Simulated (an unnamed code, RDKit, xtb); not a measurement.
# C3H8O3S: which of the isomers drawn lies lowest?, part 2 of 2

A sample of isomers of C3H8O3S is drawn. Aim: find which of them has the lowest free energy at 298.15 K, then its properties. The sample is small against all isomers, and the most stable one of this formula need not be in it.

The steps go on from the part before.

## Step 7: Are they minima? Harmonic frequencies

The lowest few in one piece go on as finalists (c546a drops out). In this search the thermal terms come from GFN2-xTB at its own nearest minimum. The first, c021a:

Input file start.xyz:

```xyz
15
c021a
C     -1.279799    -0.008957     0.843408
C     -1.014101     0.411405    -0.593603
C     -1.351463    -0.636755    -1.645117
O     -3.793257     0.285486    -2.083236
O     -3.525152    -1.769883    -0.626528
O     -3.164090    -1.898755    -3.069903
S     -3.107595    -0.952988    -1.744795
H     -0.961866     0.780678     1.539549
H     -2.345810    -0.210696     1.018168
H     -0.727350    -0.926705     1.099114
H      0.053259     0.654343    -0.724621
H     -1.570004     1.332122    -0.835225
H     -1.066189    -0.305530    -2.653945
H     -0.885853    -1.613710    -1.444830
H     -3.593118    -1.376226    -3.764882
```

Run with:

```console
$ xtb start.xyz --gfn 2 --ohess tight
```

Output (excerpt; [...] marks lines left out):

```text
* xtb version 6.7.1
[...]
          :  # basis functions                  42          :
[...]
          :  # electrons                        44          :
[...]
          :  Hamiltonian                  GFN2-xTB          :
[...]
          :  net charge                          0          :
          :  unpaired electrons                  0          :
[...]
   *** convergence criteria satisfied after 11 iterations ***
[...]
   *** GEOMETRY OPTIMIZATION CONVERGED AFTER 24 ITERATIONS ***
[...]
   *** convergence criteria satisfied after 3 iterations ***
[...]
         ::                     SUMMARY                     ::
         :::::::::::::::::::::::::::::::::::::::::::::::::::::
         :: total energy             -25.954950280102 Eh    ::
         :: gradient norm              0.000223612453 Eh/a0 ::
         :: HOMO-LUMO gap              7.821708533244 eV    ::
         ::.................................................::
         :: SCC energy               -26.181458382496 Eh    ::
         :: -> isotropic ES            0.073540539466 Eh    ::
         :: -> anisotropic ES         -0.007803505114 Eh    ::
         :: -> anisotropic XC          0.003398078655 Eh    ::
         :: -> dispersion             -0.010973144038 Eh    ::
         :: repulsion energy           0.226508102394 Eh    ::
         :: add. restraining           0.000000000000 Eh    ::
         :: total charge               0.000000000000 e     ::
         :::::::::::::::::::::::::::::::::::::::::::::::::::::
[...]
        22        2.0000           -0.4309142             -11.7258 (HOMO)
        23                         -0.1434717              -3.9041 (LUMO)
[...]
molecular dipole:
                 x           y           z       tot (Debye)
 q only:        1.307       0.420      -0.509
   full:        1.307       0.384      -0.804       4.020
molecular quadrupole (traceless):
[...]
          | TOTAL ENERGY              -25.954950280103 Eh   |
          | TOTAL ENTHALPY            -25.830061774212 Eh   |
          | TOTAL FREE ENERGY         -25.873785928822 Eh   |
          | GRADIENT NORM               0.000223539872 Eh/α |
[...]
```

## Step 8: Zero-point energy and free-energy terms

As xtb prints them, at 298.15 K, with its own treatment of low modes:

```tsv
label	SMILES	spin	lowest mode (cm⁻¹)	zero-point (kcal/mol)	G − E (kcal/mol)
c021a	CCCS(=O)(=O)O	singlet	41	72.1	50.9
c814b	CS(=O)(=O)CCO	singlet	45	71.8	51.1
c894a	CCOS(C)(=O)=O	singlet	36	71.8	50.2
```

## Step 9: Last filter: a higher level

Each finalist gets a single point at CCSD(T)/def2-SVP + MP2/def2-TZVPP - MP2/def2-SVP.

c021a, CCSD(T)/def2-SVP:

Input file input.yaml:

```yaml
crystal:
  periodic: [false, false, false]
  atoms:
    - symbol: C
      position_ang: [-1.279799, -0.008957, 0.843408]
    - symbol: C
      position_ang: [-1.014101, 0.411405, -0.593603]
    - symbol: C
      position_ang: [-1.351463, -0.636755, -1.645117]
    - symbol: O
      position_ang: [-3.793257, 0.285486, -2.083236]
    - symbol: O
      position_ang: [-3.525152, -1.769883, -0.626528]
    - symbol: O
      position_ang: [-3.164090, -1.898755, -3.069903]
    - symbol: S
      position_ang: [-3.107595, -0.952988, -1.744795]
    - symbol: H
      position_ang: [-0.961866, 0.780678, 1.539549]
    - symbol: H
      position_ang: [-2.345810, -0.210696, 1.018168]
    - symbol: H
      position_ang: [-0.727350, -0.926705, 1.099114]
    - symbol: H
      position_ang: [0.053259, 0.654343, -0.724621]
    - symbol: H
      position_ang: [-1.570004, 1.332122, -0.835225]
    - symbol: H
      position_ang: [-1.066189, -0.305530, -2.653945]
    - symbol: H
      position_ang: [-0.885853, -1.613710, -1.444830]
    - symbol: H
      position_ang: [-3.593118, -1.376226, -3.764882]
basis:
  gaussian:
    orbitals: def2-SVP
correlation:
  method: ccsd_t
  frozen_orbitals: {H: 0, O: 1, S: 5, C: 1}
```

Run with:

```console
$ dft run input.yaml --threads 4 --pin off --max-ram 7830MiB --events-out events.jsonl --progress --plain --runs-dir runs
```

Output (excerpt; [...] marks lines left out):

```text
Warning: RAYON_NUM_THREADS=4 ignored (pool sized by the plan → 4); use --threads N
Functional definition: HF
  name "HF"
[...]
1398 factors; integrals over basis functions are off by at most 1.1e-3 eV
[...]
mean field -20133.73176959 eV, -739.9009953990 hartree, gradient 1.2e-6 eV, S^2 0.000000; 0 other end points of the search recorded, 0 dependent functions left out
11 core orbitals not correlated: weight in the atoms' cores, before any rotation towards them, 1.000 or more for the frozen orbitals, at most 0.000 for the correlated occupied ones
reference -20133.73176959 eV, -739.9009953990 hartree; 22, 22 occupied and 109, 109 virtual orbitals, 1398 factors
second order -30.91241591 eV of doubles, -0.00000000 eV of singles
cycle   1  -31.14610074 eV  change   -2.3e-1 eV  update   1.4e-1
[...]
cycle   9  -32.18140284 eV  change   -2.0e-5 eV  update   2.3e-5
perturbative correction -0.98936679 eV, -0.0363585589 hartree
Total energy: -20166.90253923 eV, -741.1199986991 hartree
```

It took 29 s on 4 threads of Arm Neoverse V1, shared host; peak memory 1.2 GiB.

## Step 10: c021a at MP2/def2-TZVPP

Edit input.yaml of step 9 so:

```diff
@@ -1 +1,4 @@
+basis:
+  gaussian:
+    orbitals: def2-TZVPP
 crystal:
@@ -33,7 +36,4 @@
       position_ang: [-3.593118, -1.376226, -3.764882]
-basis:
-  gaussian:
-    orbitals: def2-SVP
 correlation:
-  method: ccsd_t
+  method: mp2
   frozen_orbitals: {H: 0, O: 1, S: 5, C: 1}
```

Run with:

```console
$ dft run input.yaml --threads 4 --pin off --max-ram 7830MiB --events-out events.jsonl --progress --plain --runs-dir runs
```

Output:

```text
Warning: RAYON_NUM_THREADS=4 ignored (pool sized by the plan → 4); use --threads N
[... 2 set-up lines as earlier in the session ...]
  exchange = exact_x
  correlation = 0
2042 factors; integrals over basis functions are off by at most 1.1e-3 eV
mean field evaluation 1: about -20141.9877 eV, gradient 6.4e1 eV
mean field evaluation 2: about -20142.4820 eV, gradient 6.5e1 eV
mean field evaluation 4: about -20150.3181 eV, gradient 6.4e0 eV
mean field evaluation 8: about -20150.4506 eV, gradient 7.0e-1 eV
mean field -20150.45155043 eV, -740.5154360116 hartree, gradient 2.8e-6 eV, S^2 0.000000; 0 other end points of the search recorded, 0 dependent functions left out
11 core orbitals not correlated: weight in the atoms' cores, before any rotation towards them, 1.000 or more for the frozen orbitals, at most 0.000 for the correlated occupied ones
reference -20150.45155043 eV, -740.5154360116 hartree; 22, 22 occupied and 307, 307 virtual orbitals, 2042 factors
second order -39.01003280 eV of doubles, -0.00000000 eV of singles
Total energy: -20189.46158323 eV, -741.9490282749 hartree
```

Wall time 8.4 s (4 threads of Arm Neoverse V1, shared host); peak memory 1.2 GiB.

## Step 11: c814b at CCSD(T)/def2-SVP

Input file input.yaml:

```yaml
crystal:
  periodic: [false, false, false]
  atoms:
    - {symbol: C, position_ang: [1.054794, 1.247750, 0.504338]}
    - {symbol: C, position_ang: [0.158192, -1.374342, -0.171042]}
    - {symbol: C, position_ang: [-0.955136, -2.145016, -0.883575]}
    - {symbol: O, position_ang: [-1.304709, 0.336073, 1.225400]}
    - {symbol: O, position_ang: [-0.867248, 0.797984, -1.228186]}
    - {symbol: O, position_ang: [-1.067004, -1.802446, -2.224136]}
    - {symbol: S, position_ang: [-0.400205, 0.313110, 0.080387]}
    - {symbol: H, position_ang: [1.478810, 0.855527, 1.437291]}
    - {symbol: H, position_ang: [0.695420, 2.275201, 0.652396]}
    - {symbol: H, position_ang: [1.771883, 1.208247, -0.324861]}
    - {symbol: H, position_ang: [1.062543, -1.349741, -0.797406]}
    - {symbol: H, position_ang: [0.386073, -1.781180, 0.824990]}
    - {symbol: H, position_ang: [-1.896980, -2.000608, -0.315592]}
    - {symbol: H, position_ang: [-0.713147, -3.218158, -0.826347]}
    - {symbol: H, position_ang: [-1.231273, -0.846092, -2.256471]}
basis:
  gaussian: {orbitals: def2-SVP}
correlation: {method: ccsd_t, frozen_orbitals: {H: 0, O: 1, S: 5, C: 1}}
```

Run with:

```console
$ dft run input.yaml --threads 4 --pin off --max-ram 7830MiB --events-out events.jsonl --progress --plain --runs-dir runs
```

Output (excerpt; [...] marks lines left out):

```text
Warning: RAYON_NUM_THREADS=4 ignored (pool sized by the plan → 4); use --threads N
[... 2 set-up lines as earlier in the session ...]
[...]
1398 factors; integrals over basis functions are off by at most 1.3e-3 eV
[...]
mean field -20133.51197398 eV, -739.8929180591 hartree, gradient 1.2e-6 eV, S^2 0.000000; 0 other end points of the search recorded, 0 dependent functions left out
11 core orbitals not correlated: weight in the atoms' cores, before any rotation towards them, 1.000 or more for the frozen orbitals, at most 0.000 for the correlated occupied ones
reference -20133.51197398 eV, -739.8929180591 hartree; 22, 22 occupied and 109, 109 virtual orbitals, 1398 factors
second order -30.72615991 eV of doubles, -0.00000000 eV of singles
cycle   1  -31.04203634 eV  change   -3.2e-1 eV  update   1.4e-1
[...]
cycle   9  -32.07149274 eV  change   -3.1e-5 eV  update   2.8e-5
perturbative correction -0.97922602 eV, -0.0359858925 hartree
Total energy: -20166.56269274 eV, -741.1075095710 hartree
```

It took 29 s on 4 threads of Arm Neoverse V1, shared host; peak memory 1.2 GiB.

## Step 12: The ranking

Energies in kcal/mol from c021a; G adds the thermal terms to the CCSD(T)/def2-SVP + MP2/def2-TZVPP - MP2/def2-SVP energy. The columns left of the relaxed level are at the tight-binding geometries.

```tsv
label	SMILES	spin	GFN2-xTB	HF/STO-3G	r2SCAN-D4/def2-SVP	PBE0-D3(BJ)/def2-SVP	HF/def2-SVP	MP2/def2-SVP	CCSD(T)/def2-SVP + MP2/def2-TZVPP - MP2/def2-SVP	G	share at equilibrium	T1
c021a	CCCS(=O)(=O)O	singlet	0.0	0.0	0.0	0.0	0.0	0.0	0.0	0.0	100.0 %	0.014
c894a	CCOS(C)(=O)=O	singlet	4.3	-4.1	5.2	7.2	2.9	7.8	6.9	6.1	< 0.1 %	0.014
c814b	CS(=O)(=O)CCO	singlet	23.5	-7.1	6.3	6.4	5.1	9.4	11.1	11.2	< 0.1 %	0.014
```

Lowest found: c021a, `CCCS(=O)(=O)O`, a singlet. Bond lengths: C1–C2 1.521 Å, C2–C3 1.523 Å, C3–S7 1.787 Å, O4–S7 1.456 Å, O5–S7 1.446 Å, O6–S7 1.629 Å, C1–H8 1.100 Å, C1–H9 1.099 Å, C1–H10 1.101 Å, C2–H11 1.102 Å, C2–H12 1.102 Å, C3–H13 1.099 Å, C3–H14 1.101 Å, O6–H15 0.970 Å. Some angles: C1–C2–C3 115.1°, C2–C3–S7 112.2°, C3–S7–O4 109.0°, C3–S7–O5 109.9°, C3–S7–O6 100.5°, O4–S7–O5 121.6°, O4–S7–O6 106.8°, O5–S7–O6 106.9°, C1–C2–H11 110.0°, C1–C2–H12 110.5°.

```xyz
15

C    -1.2798   -0.0090    0.8434
C    -1.0141    0.4114   -0.5936
C    -1.3515   -0.6368   -1.6451
O    -3.7933    0.2855   -2.0832
O    -3.5252   -1.7699   -0.6265
O    -3.1641   -1.8988   -3.0699
S    -3.1076   -0.9530   -1.7448
H    -0.9619    0.7807    1.5395
H    -2.3458   -0.2107    1.0182
H    -0.7274   -0.9267    1.0991
H     0.0533    0.6543   -0.7246
H    -1.5700    1.3321   -0.8352
H    -1.0662   -0.3055   -2.6539
H    -0.8859   -1.6137   -1.4448
H    -3.5931   -1.3762   -3.7649
```

## Step 13: Outcome

What follows sums up all 2 parts.

| quantity | value |
| --- | --- |
| lowest structure found | CCCS(=O)(=O)O, singlet |
| next finalist | CCOS(C)(=O)=O, singlet, 6.1 kcal/mol higher in G |
| share at equilibrium, among the finalists | 100.0 % |
| funnel | 14 starts, 14 minima at GFN2-xTB, 8 screening runs, 4 relaxed, 3 ranked |

**Reading.** `CCCS(=O)(=O)O` comes out lowest. The margin of 6.1 kcal/mol over the next finalist is beyond the usual error of the last level; it says nothing of structures that weren't ranked. GFN2-xTB, r2SCAN-D4/def2-SVP, PBE0-D3(BJ)/def2-SVP, HF/def2-SVP and MP2/def2-SVP already put its bonding pattern lowest among the structures in one piece; HF/STO-3G favours the singlet CS(=O)(=O)CCO. 3 minima inside the window were never screened. The search is not exhaustive (a finite list of starts, one conformer a finalist), so a lower isomer can't be ruled out. Only 5 drawn patterns were tried, so whole families of isomers are missing, and the result ranks this sample alone.
